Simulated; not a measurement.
# W2O5F: band edges up the ladder, part 2 of 4

Aim: the gap, band edges and levels at named points of W2O5F.

DFT PBEsol, scalar-relativistic, plane waves, PAW. Earlier steps stand in the parts before.

**3. A loose first relaxation**

input.yaml

```yaml
crystal:
  lattice:
    - [-3.77623798, 3.77623798, 3.77623798]
    - [3.77623798, -3.77623798, 3.77623798]
    - [3.77623798, 3.77623798, -3.77623798]
  atoms:
    - { symbol: W, position: [0.0, 0.0, 0.0] }
    - { symbol: W, position: [0.5, 0.5, 0.0] }
    - { symbol: W, position: [0.5, 0.0, 0.5] }
    - { symbol: W, position: [0.0, 0.5, 0.5] }
    - { symbol: F, position: [0.25, 0.25, 0.0] }
    - { symbol: O, position: [0.75, 0.75, 0.0] }
    - { symbol: O, position: [0.75, 0.25, 0.5] }
    - { symbol: O, position: [0.25, 0.75, 0.5] }
    - { symbol: F, position: [0.25, 0.0, 0.25] }
    - { symbol: O, position: [0.75, 0.5, 0.25] }
    - { symbol: O, position: [0.75, 0.0, 0.75] }
    - { symbol: O, position: [0.25, 0.5, 0.75] }
    - { symbol: O, position: [0.0, 0.25, 0.25] }
    - { symbol: O, position: [0.5, 0.75, 0.25] }
    - { symbol: O, position: [0.5, 0.25, 0.75] }
    - { symbol: O, position: [0.0, 0.75, 0.75] }
basis:
  ecutwfc: 420
kpoints:
  mp_grid: { grid: [4, 4, 4] }
hamiltonian:
  xc: pbesol
scf:
  occupations: { method: gaussian, width: 0.1 }
output:
  forces: true
  stress: true
  eigenvalues: true
relax:
  adjacent_minimum: "off"
  f_tol: 0.05
  max_steps: 80
  cell: { stress_tol: 0.5 }
```

Run with:

```sh
$ dft run input.yaml --threads 4 --pin off --max-ram 10240MiB --backend cpu --events-out ev --progress --plain --runs-dir out
```

The program printed:

```text
Warning: RAYON_NUM_THREADS=4 ignored (pool sized by the plan → 4); use --threads N
Engine: dft, x86_64-unknown-linux-gnu
Pseudopotentials: kind: paw
Pseudopotential: W, paw, valence charge 14, recommended cutoff 420 eV (normal), W.paw
Pseudopotential: F, paw, valence charge 7, recommended cutoff 420 eV (normal), F.paw
Pseudopotential: O, paw, valence charge 6, recommended cutoff 420 eV (normal), O.paw
Functional definition: PBEsol
  exchange = pbesol_x
  correlation = pbesol_c
Crystal: 16 atoms, lattice volume = 215.396 Å³
Basis set: ecut = 420 eV, 4189 PW (Γ), exchange–correlation on 90×90×90 points (8 copies of the dense FFT grid, shifted against one another)
Bands: 81, of which v1, the nominal top of the filled ones, is band 65 counted from 1 (64 counted from 0)
Symmetry: 4 space group operations
Space group: Fmm2 (ITA 42), of the structure as read, at distance tolerance 6.0e-5 Å
k-points: 18 of 64 (time reversal used)
Non-local potential: W, projectors of the file, l = 0: 3, l = 1: 2, l = 2: 2, l = 3: 1
Non-local potential: F, projectors of the file, l = 0: 2, l = 1: 2, l = 2: 1
Non-local potential: O, projectors of the file, l = 0: 2, l = 1: 2, l = 2: 1
PAW form: soft (Blöchl's): semilocal exchange-correlation on the pseudo side does not see the compensation charge
PAW frozen core: W, regenerated for the run's functional, and the local potential with it (the file was generated under x = pbe(κ = 0.804, μ = 0.2195149727645171), c = pbe(β = 0.06672455060314922))
PAW frozen core: F, regenerated for the run's functional, and the local potential with it (the file was generated under x = pbe(κ = 0.804, μ = 0.2195149727645171), c = pbe(β = 0.06672455060314922))
PAW frozen core: O, regenerated for the run's functional, and the local potential with it (the file was generated under x = pbe(κ = 0.804, μ = 0.2195149727645171), c = pbe(β = 0.06672455060314922))
PAW one-centre angular grid: W, 590 points (default); XC on 64 Gauss nodes
PAW one-centre angular grid: F, 110 points (default); XC on 64 Gauss nodes
PAW one-centre angular grid: O, 110 points (default); XC on 64 Gauss nodes
Initial density: superposition of atomic densities (neutral atoms: chi_scale 0, normalization atom), corrected by the library's trained network
Initial wavefunctions: pseudopotential atomic-orbital guess
Functional: x = pbesol(κ = 0.804, μ = 0.12345679012345678), c = pbesol(β = 0.046)
SCF iter   1: F=—  HF=-48240.043772 eV  |F-HF|=—  |Δ(HF+E_count)|=         —  Δρ=2.40e-2  dr2=1.25e0  ethr=1.77e-3  ⟨swp⟩=5.7  Hψ=5377  notcnv=0  defer=37
preconditioner: auto → LDOS  [metal: Δε(μ)=0.138 eV  Ē_g=12.133 eV  σ=0.100 eV  W_gap=0.49  n_scr=54 (ndim 8)  ℏωp=25.0 eV  f_vac=0.205  D(μ)=2.49/eV (n_scr^D=12)  β→1.0]
SCF iter   2: F=—  HF=-48240.372195 eV  |F-HF|=—  |Δ(HF+E_count)|=   3.28e-1  Δρ=3.74e-2  dr2=2.63e0  ethr=9.61e-4  ⟨swp⟩=3.0  Hψ=2785  notcnv=0  defer=156
SCF iter   3: F=—  HF=-48239.851602 eV  |F-HF|=—  |Δ(HF+E_count)|=   5.21e-1  Δρ=1.37e-2  dr2=3.46e-1  ethr=9.61e-4  ⟨swp⟩=2.0  Hψ=2315  notcnv=0  defer=175
SCF iter   4: F=—  HF=-48239.778142 eV  |F-HF|=—  |Δ(HF+E_count)|=   7.35e-2  Δρ=1.75e-3  dr2=6.82e-3  ethr=2.66e-4  ⟨swp⟩=2.0  Hψ=2285  notcnv=0  defer=175
SCF iter   5: F=—  HF=-48239.777347 eV  |F-HF|=—  |Δ(HF+E_count)|=   7.95e-4  Δρ=6.48e-4  dr2=9.24e-4  ethr=5.25e-6  ⟨swp⟩=2.0  Hψ=2195  notcnv=0  defer=175
SCF iter   6: F=—  HF=-48239.777205 eV  |F-HF|=—  |Δ(HF+E_count)|=   1.42e-4  Δρ=2.08e-4  dr2=1.11e-4  ethr=7.11e-7  ⟨swp⟩=2.0  Hψ=1941  notcnv=0  defer=175
SCF iter   7: F=—  HF=-48239.777197 eV  |F-HF|=—  |Δ(HF+E_count)|=   7.66e-6  Δρ=1.02e-4  dr2=2.30e-5  ethr=8.53e-8  ⟨swp⟩=2.0  Hψ=1963  notcnv=0  defer=175
SCF iter   8: F=—  HF=-48239.777469 eV  |F-HF|=—  |Δ(HF+E_count)|=   2.72e-4  Δρ=3.36e-5  dr2=2.56e-6  ethr=1.77e-8  ⟨swp⟩=2.0  Hψ=2039  notcnv=0  defer=175
SCF iter   9: F=—  HF=-48239.777469 eV  |F-HF|=—  |Δ(HF+E_count)|=   2.00e-9  Δρ=1.57e-5  dr2=4.19e-7  ethr=1.97e-9  ⟨swp⟩=2.0  Hψ=2068  notcnv=0  defer=175
SCF iter  10: F=-48239.777469 eV  HF=-48239.777469 eV  |F-HF|=2.15e-9  |Δ(HF+E_count)|=   9.55e-9  Δρ=5.08e-6  dr2=3.38e-8  ethr=7.69e-11  ⟨swp⟩=11.9  Hψ=6601  notcnv=0
SCF 1 converged in 10 iterations: F = -48239.777469 eV  dr2 = 3.38e-8
relax step   1: F+E_penalty+E_count = -48239.77746920 eV  Δ(F+E_penalty+E_count) = +0.000e0 eV  max|allowed force component| = 5.751e0 eV/Å  Δτ_max = 0.0000 Å  P = +7.842 GPa  Ω = 215.396 Å³  (10 SCF iters, dr2 threshold 1.00e-7 eV, accepted)
Crystal: 16 atoms, lattice volume = 222.465 Å³
Basis set: ecut = 420 eV, 4309 PW (Γ), exchange–correlation on 90×90×90 points (8 copies of the dense FFT grid, shifted against one another)
Initial density: handed on by an earlier stage of this run
Initial wavefunctions: those handed on with the density
iter 1 solved again at ethr=2.63e-4 eV; its pass at ethr=3.10e-3 eV (dr2=3.42e-1 eV) is discarded
SCF iter   1: F=—  HF=-48241.024090 eV  |F-HF|=—  |Δ(HF+E_count)|=         —  Δρ=1.09e-2  dr2=3.42e-1  ethr=2.63e-4  ⟨swp⟩=1.9  Hψ=6783  notcnv=0
preconditioner: auto → LDOS  [metal: Δε(μ)=0.028 eV  Ē_g=12.076 eV  σ=0.100 eV  W_gap=0.15  n_scr=54 (ndim 8)  ℏωp=24.6 eV  f_vac=0.217  D(μ)=3.11/eV (n_scr^D=12)  β→1.0]
SCF iter   2: F=—  HF=-48240.970711 eV  |F-HF|=—  |Δ(HF+E_count)|=   5.34e-2  Δρ=1.17e-2  dr2=2.51e-1  ethr=2.63e-4  ⟨swp⟩=3.1  Hψ=2644  notcnv=0
SCF iter   3: F=—  HF=-48240.924281 eV  |F-HF|=—  |Δ(HF+E_count)|=   4.64e-2  Δρ=4.36e-3  dr2=3.58e-2  ethr=1.93e-4  ⟨swp⟩=2.0  Hψ=2523  notcnv=0  defer=172
SCF iter   4: F=—  HF=-48240.917115 eV  |F-HF|=—  |Δ(HF+E_count)|=   7.17e-3  Δρ=8.41e-4  dr2=1.23e-3  ethr=2.75e-5  ⟨swp⟩=2.0  Hψ=1897  notcnv=0  defer=172
SCF iter   5: F=—  HF=-48240.917248 eV  |F-HF|=—  |Δ(HF+E_count)|=   1.32e-4  Δρ=2.65e-4  dr2=1.18e-4  ethr=9.49e-7  ⟨swp⟩=2.0  Hψ=2161  notcnv=0  defer=172
SCF iter   6: F=—  HF=-48240.917253 eV  |F-HF|=—  |Δ(HF+E_count)|=   5.43e-6  Δρ=8.03e-5  dr2=1.09e-5  ethr=9.06e-8  ⟨swp⟩=2.0  Hψ=2124  notcnv=0  defer=172
SCF iter   7: F=—  HF=-48240.917257 eV  |F-HF|=—  |Δ(HF+E_count)|=   4.42e-6  Δρ=4.00e-5  dr2=3.11e-6  ethr=1.23e-9  ⟨swp⟩=12.2  Hψ=7904  notcnv=0
SCF iter   8: F=-48240.917258 eV  HF=-48240.917258 eV  |F-HF|=8.35e-8  |Δ(HF+E_count)|=   2.65e-7  Δρ=1.08e-5  dr2=2.75e-7  ethr=1.23e-9  ⟨swp⟩=6.0  Hψ=5285  notcnv=0
SCF 2 converged in 8 iterations: F = -48240.917258 eV  dr2 = 2.75e-7
relax step   2: F+E_penalty+E_count = -48240.91725760 eV  Δ(F+E_penalty+E_count) = -1.140e0 eV  max|allowed force component| = 1.086e0 eV/Å  Δτ_max = 0.0969 Å  P = -0.023 GPa  Ω = 222.465 Å³  energy of the carried Pulay correction = -3.025e-2 eV  (8 SCF iters, dr2 threshold 1.60e-6 eV, accepted)
Crystal: 16 atoms, lattice volume = 222.515 Å³
Basis set: ecut = 420 eV, 4301 PW (Γ), exchange–correlation on 90×90×90 points (8 copies of the dense FFT grid, shifted against one another)
iter 1 solved again at ethr=1.12e-5 eV; its pass at ethr=3.10e-3 eV (dr2=1.45e-2 eV) is discarded
SCF iter   1: F=—  HF=-48240.977264 eV  |F-HF|=—  |Δ(HF+E_count)|=         —  Δρ=3.10e-3  dr2=1.46e-2  ethr=1.12e-5  ⟨swp⟩=2.0  Hψ=7003  notcnv=0
preconditioner: auto → LDOS  [metal: Δε(μ)=0.029 eV  Ē_g=12.040 eV  σ=0.100 eV  W_gap=0.16  n_scr=54 (ndim 8)  ℏωp=24.6 eV  f_vac=0.211  D(μ)=2.93/eV (n_scr^D=12)  β→1.0]
SCF iter   2: F=—  HF=-48240.975431 eV  |F-HF|=—  |Δ(HF+E_count)|=   1.83e-3  Δρ=2.26e-3  dr2=9.13e-3  ethr=1.12e-5  ⟨swp⟩=2.0  Hψ=2549  notcnv=0
SCF iter   3: F=—  HF=-48240.973870 eV  |F-HF|=—  |Δ(HF+E_count)|=   1.56e-3  Δρ=1.22e-3  dr2=2.80e-3  ethr=7.03e-6  ⟨swp⟩=2.0  Hψ=2335  notcnv=0
SCF iter   4: F=—  HF=-48240.973313 eV  |F-HF|=—  |Δ(HF+E_count)|=   5.57e-4  Δρ=3.01e-4  dr2=1.36e-4  ethr=2.16e-6  ⟨swp⟩=2.0  Hψ=2251  notcnv=0
SCF iter   5: F=—  HF=-48240.973568 eV  |F-HF|=—  |Δ(HF+E_count)|=   2.55e-4  Δρ=8.66e-5  dr2=1.64e-5  ethr=1.05e-7  ⟨swp⟩=2.0  Hψ=2327  notcnv=0
SCF iter   6: F=—  HF=-48240.973567 eV  |F-HF|=—  |Δ(HF+E_count)|=   1.04e-6  Δρ=3.50e-5  dr2=3.62e-6  ethr=1.26e-8  ⟨swp⟩=2.0  Hψ=2076  notcnv=0
SCF iter   7: F=-48240.973566 eV  HF=-48240.973567 eV  |F-HF|=5.53e-7  |Δ(HF+E_count)|=   2.46e-7  Δρ=1.62e-5  dr2=6.56e-7  ethr=1.23e-9  ⟨swp⟩=9.3  Hψ=6339  notcnv=0
SCF 3 converged in 7 iterations: F = -48240.973566 eV  dr2 = 6.56e-7
relax step   3: F+E_penalty+E_count = -48240.97356610 eV  Δ(F+E_penalty+E_count) = -5.631e-2 eV  max|allowed force component| = 5.346e-2 eV/Å  Δτ_max = 0.0324 Å  P = +0.489 GPa  Ω = 222.515 Å³  energy of the carried Pulay correction = -3.047e-2 eV  (7 SCF iters, dr2 threshold 1.60e-6 eV, accepted)
[... 11 lines left out ...]
relax step   4: F+E_penalty+E_count = -48240.97327781 eV  Δ(F+E_penalty+E_count) = +2.883e-4 eV  max|allowed force component| = 2.769e-2 eV/Å  Δτ_max = 0.0067 Å  P = -0.062 GPa  Ω = 223.085 Å³  energy of the carried Pulay correction = -3.287e-2 eV  (6 SCF iters, dr2 threshold 1.26e-6 eV, accepted)
Initial wavefunctions: pseudopotential atomic-orbital guess (no wavefunctions were taken with the density)
iter 1 solved again at ethr=1.55e-7 eV; its pass at ethr=3.10e-3 eV (dr2=2.02e-4 eV) is discarded
SCF iter   1: F=—  HF=-48241.011272 eV  |F-HF|=—  |Δ(HF+E_count)|=         —  Δρ=4.32e-4  dr2=5.18e-5  ethr=1.55e-7  ⟨swp⟩=3.4  Hψ=9510  notcnv=0
preconditioner: auto → LDOS  [metal: Δε(μ)=0.029 eV  Ē_g=12.007 eV  σ=0.100 eV  W_gap=0.16  n_scr=54 (ndim 8)  ℏωp=24.6 eV  f_vac=0.211  D(μ)=2.98/eV (n_scr^D=12)  β→1.0]
SCF iter   2: F=—  HF=-48241.014289 eV  |F-HF|=—  |Δ(HF+E_count)|=   3.02e-3  Δρ=2.30e-4  dr2=7.83e-5  ethr=3.99e-8  ⟨swp⟩=2.0  Hψ=2337  notcnv=0
SCF iter   3: F=—  HF=-48241.014268 eV  |F-HF|=—  |Δ(HF+E_count)|=   2.17e-5  Δρ=9.31e-5  dr2=1.66e-5  ethr=3.99e-8  ⟨swp⟩=2.0  Hψ=2337  notcnv=0
SCF iter   4: F=—  HF=-48241.014267 eV  |F-HF|=—  |Δ(HF+E_count)|=   4.80e-7  Δρ=3.23e-5  dr2=1.72e-6  ethr=1.28e-8  ⟨swp⟩=2.0  Hψ=2227  notcnv=0
SCF iter   5: F=—  HF=-48241.013974 eV  |F-HF|=—  |Δ(HF+E_count)|=   2.94e-4  Δρ=4.25e-6  dr2=2.83e-8  ethr=1.32e-9  ⟨swp⟩=2.0  Hψ=2319  notcnv=0
SCF iter   6: F=-48241.013974 eV  HF=-48241.013974 eV  |F-HF|=4.73e-10  |Δ(HF+E_count)|=   1.38e-8  Δρ=1.50e-6  dr2=4.93e-9  ethr=1.23e-11  ⟨swp⟩=6.9  Hψ=5596  notcnv=0
SCF 5 converged in 6 iterations: F = -48241.013974 eV  dr2 = 4.93e-9
relax step   5: F+E_penalty+E_count = -48241.01397373 eV  Δ(F+E_penalty+E_count) = -4.070e-2 eV  max|allowed force component| = 2.837e-2 eV/Å  Δτ_max = 0.0000 Å  P = +0.263 GPa  Ω = 223.085 Å³  stress off target by 3.25e-1 GPa  SCF on the basis re-selected at this cell (its energy is not comparable with the rows above)  (6 SCF iters)
basis re-selected at this cell: Δ(F+E_penalty+E_count) = -4.070e-2 eV, ΔP = +0.325 GPa vs the last step (what re-selecting the basis moved, of the pressure what is left beyond the Pulay correction that the steps carried, after the strain that the cell walked since its last selection, with what the two solves' SCF thresholds leave and, on support functions, any second-order correction that the steps lacked; it is no measure of the basis error at this ecutwfc). This SCF's stress stands 3.25e-1 GPa from its target on what of the cell is left free (relax.cell.stress_tol is 5.00e-1 GPa) and its largest allowed force component is 2.84e-2 eV/Å (relax.f_tol is 5.00e-2 eV/Å): within both
SCF converged after 6 iterations
Free energy (F): -48241.013974 eV
Harris-Foulkes:  -48241.013974 eV  (|F-HF|=4.73e-10)
Internal energy: -48240.999091 eV  (E = F + TS)
E sigma→0 (E₀):  -48241.006532 eV
Entropy (-TS):   -0.014883 eV (-0.930 meV/atom)
Fermi energy:    7.625238 eV
--- Per-component energies (eV) ---
  E_band       = -1450.587000
  E_kinetic    = 3942.948485
  E_local      = -11470.335239  (includes V_loc(G=0)·N_el)
  E_nonlocal   = 634.032405
  E_hartree    = 4254.623057
  E_xc         = -1932.761042
  E_vxc        = -2073.197920  (∫ρ·V_xc dr)
  E_paw        = -35652.559509  (= ΣΔE_a)
  E_vpaw       = -993.308250  (= ΣTr[D̂ρ^β])
  E_aug_tail   = 0.028503  (compensation charges beyond the density's cutoff)
  E_ewald      = -8018.300684
  E_core_change = 1.324933  (= ΣΔE_core)
  E_smearing   = -0.014883  (= −TS)
  E_closure    = 0.000000  (closes the sum)
  Σ components = -48241.013974   (vs F -48241.013974, Δ=0.00e0)
--- Forces (eV/Å), atoms counted from 1 ---
  atom   1  W     -0.00000000    -0.02837305    -0.02837305
  atom   2  W     -0.00000000     0.01526955    -0.01974621
  atom   3  W      0.00000000    -0.01974621     0.01526955
  atom   4  W     -0.00000000     0.02112946     0.02112946
  atom   5  F      0.00000000     0.00955510     0.01380341
  atom   6  O      0.00000000    -0.00134647     0.02280177
  atom   7  O     -0.00000000    -0.00294185    -0.00867400
  atom   8  O      0.00000000    -0.00199215    -0.01307016
  atom   9  F      0.00000000     0.01380341     0.00955510
  atom  10  O     -0.00000000    -0.00867400    -0.00294185
  atom  11  O      0.00000000     0.02280177    -0.00134647
  atom  12  O     -0.00000000    -0.01307016    -0.00199215
  atom  13  O      0.00862869    -0.00154593    -0.00154593
  atom  14  O     -0.00000000    -0.00167234    -0.00167234
  atom  15  O     -0.00000000    -0.00167234    -0.00167234
  atom  16  O     -0.00862869    -0.00154593    -0.00154593
  max |Σ_I F_I| component: 2.11e-5 eV/Å
--- Stress (GPa, compression-positive) ---
        0.181582       0.000000      -0.000000
        0.000000       0.303535       0.021543
       -0.000000       0.021543       0.303535
  P = ⅓ Tr σ = 0.2629 GPa (2.629 kbar)
--- Band table (eV; the first three rows and the last of 18) ---
  k-point 0: bands = ["-68.5364", "-68.3013", "-68.3010", "-68.1486", "-33.0008", "-32.9897", "-32.8119", "-32.7469", "-32.7467", "-32.6300", "-32.5470", "-32.5361", "-32.5360", "-32.4370", "-32.3849", "-32.3833", "-17.6640", "-17.5500", "-12.2502", "-11.9183", "-11.8916", "-11.8689", "-11.5232", "-11.4282", "-10.3468", "-10.3173", "-10.1593", "-10.1584", "-2.3406", "-2.2740", "-1.0112", "-1.0015", "-0.6396", "-0.5861", "-0.2580", "-0.0122", "0.0282", "1.2271", "1.4875", "1.5983", "1.6330", "1.7876", "2.0161", "2.3232", "2.3360", "2.4086", "2.4471", "2.4804", "2.6068", "3.3643", "3.4177", "3.4300", "3.7637", "3.8890", "3.9162", "4.5266", "4.5606", "4.5971", "4.6675", "4.6873", "4.7587", "5.1630", "5.5181", "5.5234", "6.7767", "6.7789", "6.8741", "9.7124", "9.8735", "9.8740", "9.8861", "10.3046", "10.3097", "11.0780", "11.3216", "11.4279", "11.5587", "11.5721", "12.2649", "12.7168", "12.7733"]
  k-point 1: bands = ["-68.5364", "-68.3012", "-68.3011", "-68.1486", "-32.9990", "-32.9866", "-32.8097", "-32.7522", "-32.7468", "-32.6179", "-32.5593", "-32.5360", "-32.5321", "-32.4394", "-32.3884", "-32.3840", "-17.6542", "-17.5436", "-12.1721", "-11.9584", "-11.8106", "-11.6957", "-11.4606", "-11.3185", "-10.6167", "-10.5886", "-10.3922", "-10.1593", "-2.3102", "-1.8520", "-0.6664", "-0.4472", "-0.3715", "-0.1531", "-0.0384", "0.1456", "0.2954", "0.8911", "1.1368", "1.3906", "1.5489", "1.5852", "1.8606", "1.9227", "2.1758", "2.2380", "2.5003", "2.6274", "2.7594", "2.8631", "2.9598", "3.0672", "3.4695", "3.8890", "4.2160", "4.2698", "4.3783", "4.3882", "4.4657", "4.5310", "4.7863", "5.0600", "5.3500", "5.4507", "7.2898", "7.5142", "7.8368", "9.3870", "9.6144", "9.8354", "9.9528", "10.0220", "10.0604", "10.9546", "11.0395", "11.2129", "11.4624", "12.1935", "12.7222", "13.1072", "13.5888"]
  k-point 2: bands = ["-68.5364", "-68.3011", "-68.3011", "-68.1486", "-32.9979", "-32.9825", "-32.8075", "-32.7578", "-32.7468", "-32.5888", "-32.5887", "-32.5361", "-32.5280", "-32.4419", "-32.3926", "-32.3841", "-17.6454", "-17.5360", "-12.1524", "-11.9637", "-11.6638", "-11.3143", "-11.2582", "-11.1729", "-11.0835", "-10.8974", "-10.8052", "-10.1598", "-2.3086", "-1.0565", "-0.6548", "-0.1314", "0.1572", "0.2022", "0.4836", "0.7824", "0.9396", "0.9903", "1.1159", "1.1696", "1.2200", "1.3868", "1.4422", "1.5135", "1.6832", "1.9406", "1.9700", "2.1224", "2.2578", "2.3679", "2.7365", "2.9472", "3.2396", "3.7020", "3.9772", "4.2961", "4.3478", "4.4046", "4.6913", "4.7251", "4.9078", "5.1102", "5.2508", "5.3624", "8.0434", "8.6639", "8.7495", "8.8753", "8.9668", "9.5526", "9.6845", "9.8794", "10.1302", "10.3582", "10.5835", "10.8354", "11.6824", "12.5729", "13.8920", "13.9614", "14.4753"]
  k-point 17: bands = ["-68.5364", "-68.3013", "-68.3010", "-68.1486", "-33.0009", "-32.9897", "-32.8119", "-32.7470", "-32.7466", "-32.6299", "-32.5470", "-32.5361", "-32.5359", "-32.4370", "-32.3850", "-32.3834", "-17.6612", "-17.5525", "-12.0943", "-12.0738", "-11.9823", "-11.8052", "-11.5628", "-11.3614", "-10.3706", "-10.2956", "-10.1604", "-10.1594", "-2.3409", "-2.2749", "-1.0182", "-0.9978", "-0.6767", "-0.5469", "-0.1877", "0.0764", "0.0806", "1.2319", "1.5343", "1.6085", "1.6227", "1.7647", "1.9684", "2.2549", "2.2852", "2.3698", "2.3737", "2.4221", "2.6000", "3.3958", "3.4144", "3.4348", "3.6181", "3.7957", "3.8249", "4.4786", "4.4859", "4.5335", "4.8122", "4.8436", "4.8684", "5.1785", "5.5235", "5.5347", "6.8342", "6.8684", "6.8958", "9.6901", "9.8268", "9.8498", "9.8821", "10.2652", "10.2936", "10.9522", "11.3544", "11.4724", "11.5665", "11.6126", "11.8679", "13.4704", "14.2136"]
--- Relaxed structure (4 steps of the walk, 4 accepted, 1 SCFs on fresh bases) ---
  F+E_penalty+E_count = -48241.01397373 eV   max|allowed force component| = 2.837e-2 eV/Å   (the final SCF, on the basis selected at the relaxed cell)
  cell:  # Å, volume = 223.0853 Å³
    - [-3.783120391900084, 3.841488611696939, 3.841488611696939]
    - [3.783120391900084, -3.83761427305847, 3.83761427305847]
    - [3.783120391900084, 3.83761427305847, -3.83761427305847]
  atoms:
    - { symbol: W, position: [-0.025360031473827354, -0.012680015736913677, -0.012680015736913677] }
    - { symbol: W, position: [0.5106167736730207, 0.5106010538167716, 1.5719856249160255e-5] }
    - { symbol: W, position: [0.5106167736730207, 1.5719856249160255e-5, 0.5106010538167716] }
    - { symbol: W, position: [0.000977185407139632, 0.5004885927035698, 0.5004885927035697] }
    - { symbol: F, position: [0.24939043383377826, 0.2478889801639244, 0.0015014536698538534] }
    - { symbol: O, position: [0.7499563685059988, 0.7508503921686445, -0.000894023662645567] }
    - { symbol: O, position: [0.7495940512352919, 0.24862292683573178, 0.50097112439956] }
    - { symbol: O, position: [0.25236594497488135, 0.7518761386082535, 0.500489806366628] }
    - { symbol: F, position: [0.24939043383377826, 0.0015014536698538536, 0.2478889801639244] }
    - { symbol: O, position: [0.7495940512352918, 0.5009711243995598, 0.2486229268357318] }
    - { symbol: O, position: [0.7499563685059988, -0.000894023662645567, 0.7508503921686445] }
    - { symbol: O, position: [0.2523659449748814, 0.500489806366628, 0.7518761386082535] }
    - { symbol: O, position: [0.0012223477388850568, 0.2465292246988873, 0.2465292246988873] }
    - { symbol: O, position: [0.49904550307148765, 0.7495227515357439, 0.24952275153574385] }
    - { symbol: O, position: [0.49904550307148765, 0.24952275153574385, 0.7495227515357439] }
    - { symbol: O, position: [0.0012223477388850568, 0.754693123039998, 0.754693123039998] }
```

It took 50 s on 4 threads of Intel Xeon at 2.70GHz, shared host; peak memory 0.86 GiB.

Relaxation path:

| step | E - E(step 1) (eV/cell) | largest force component (eV/Å) | pressure (GPa) | volume (Å³) |
| --- | --- | --- | --- | --- |
| 1 | 0.0000 | 5.7512 | 7.84 | 215.40 |
| 2 | -1.1398 | 1.0864 | -0.02 | 222.46 |
| 3 | -1.1961 | 0.0535 | 0.49 | 222.51 |
| 4 | -1.1958 | 0.0277 | -0.06 | 223.09 |
| 5 | -1.2365 | 0.0284 | 0.26 | 223.09 |

Step 1 is the start. Step 5 repeats the geometry before it on a plane-wave basis chosen anew for that cell, so its energy need not be comparable with the rows above.

|  | before | after | change |
| --- | --- | --- | --- |
| a (Å) | 6.541 | 6.620 | +1.2 % |
| b (Å) | 6.541 | 6.616 | +1.1 % |
| c (Å) | 6.541 | 6.616 | +1.1 % |
| α (°) | 109.47 | 110.24 | +0.7 % |
| β (°) | 109.47 | 109.07 | -0.4 % |
| γ (°) | 109.47 | 109.07 | -0.4 % |
| volume (Å³/atom) | 13.46 | 13.94 | +3.6 % |
| shortest distance (Å) | 1.888 | 1.818 | -3.7 % |
| space group (0.01 Å) | Fmm2 | Fmm2 | same |

The run keeps the 4 symmetry operations of the start, so it could not have lowered the symmetry.

[end of part 2 of 4]
